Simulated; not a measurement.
# SiSO: the cost of one run

Computed with an electronic-structure code (DFT PBE+D3(BJ), scalar-relativistic, plane waves, PAW, unless a step's input says otherwise).

4 further runs of the same task are left out: 4 set aside as unsound or not needed.

## 1. The structure to begin with

The structure is trigonal, space group P3m1 (No. 156). The conventional cell has a = 2.992 Å, b = 2.992 Å, c = 32.000 Å, α = 90.00°, β = 90.00°, γ = 120.00°. Si (site symmetry 3m) has 3 O at 1.94 Å and 3 S at 2.21 Å as nearest neighbours. O (site symmetry 3m) is surrounded by 3 Si at 1.94 Å. S (site symmetry 3m) has 3 Si at 2.21 Å as nearest neighbours.

Structure file:

```cif
data_structure
_symmetry_space_group_name_H-M 'P 1'
_symmetry_Int_Tables_number 1
_cell_length_a 2.9922
_cell_length_b 2.9922
_cell_length_c 32.0000
_cell_angle_alpha 90.000
_cell_angle_beta 90.000
_cell_angle_gamma 120.000
_cell_volume 248.12
loop_
_atom_site_label
_atom_site_type_symbol
_atom_site_fract_x
_atom_site_fract_y
_atom_site_fract_z
_atom_site_occupancy
Si1 Si 0.00000 0.00000 0.50521 1
O1 O 0.33333 0.66667 0.53255 1
S1 S 0.66667 0.33333 0.46225 1
```

This is the layer as relaxed in an earlier run (-2106.7988 eV a cell), gap on the mesh 1.27 eV, ionisation potential 5.69 eV (top face), 5.20 eV (bottom face), electron affinity 4.43 eV (top face), 3.94 eV (bottom face).

## 2. Level of theory: PBE+D3(BJ) with spin-orbit coupling

The sheet is isolated along c: the input cuts the Coulomb interaction between periodic copies.

input.yaml reads:

```yaml
crystal:
  lattice:
    - [2.9922009818, 0.0, 0.0]
    - [-1.4961004909, 2.5913220635, 0.0]
    - [0.0, 0.0, 32.0]
  atoms:
    - { symbol: Si, position: [0.0, 0.0, 0.5052057216] }
    - { symbol: O, position: [0.3333333333, 0.6666666667, 0.5325462081] }
    - { symbol: S, position: [0.6666666667, 0.3333333333, 0.4622480703] }
  periodic: [true, true, false]
basis:
  ecutwfc: 420
kpoints:
  mp_grid: { grid: [12, 12, 1] }
  band_path:
    path:
      - [0, 0, 0]
      - [0.5, 0, 0]
      - [0.3333333333333, 0.3333333333333, 0]
      - [0, 0, 0]
    npoints: 16
hamiltonian:
  xc: pbe
  dispersion: d3bj
scf:
  occupations: { method: gaussian, width: 0.02 }
output:
  forces: true
  stress: true
  eigenvalues: true
  populations: true
  write_density: true
  write_potential: true
  elf: true
  volumetric_format: npy
magnetization:
  noncollinear: true
  spin_orbit: true
```

Launch:

```bash
dft run input.yaml --threads 1 --pin off --max-ram 3072MiB --backend cpu --events-out ev --progress --plain --runs-dir out
```

Q: Estimate wall time and peak memory on 1 thread of an Arm CPU, shared host.

About 1.8 min, with a peak of 0.73 GiB.
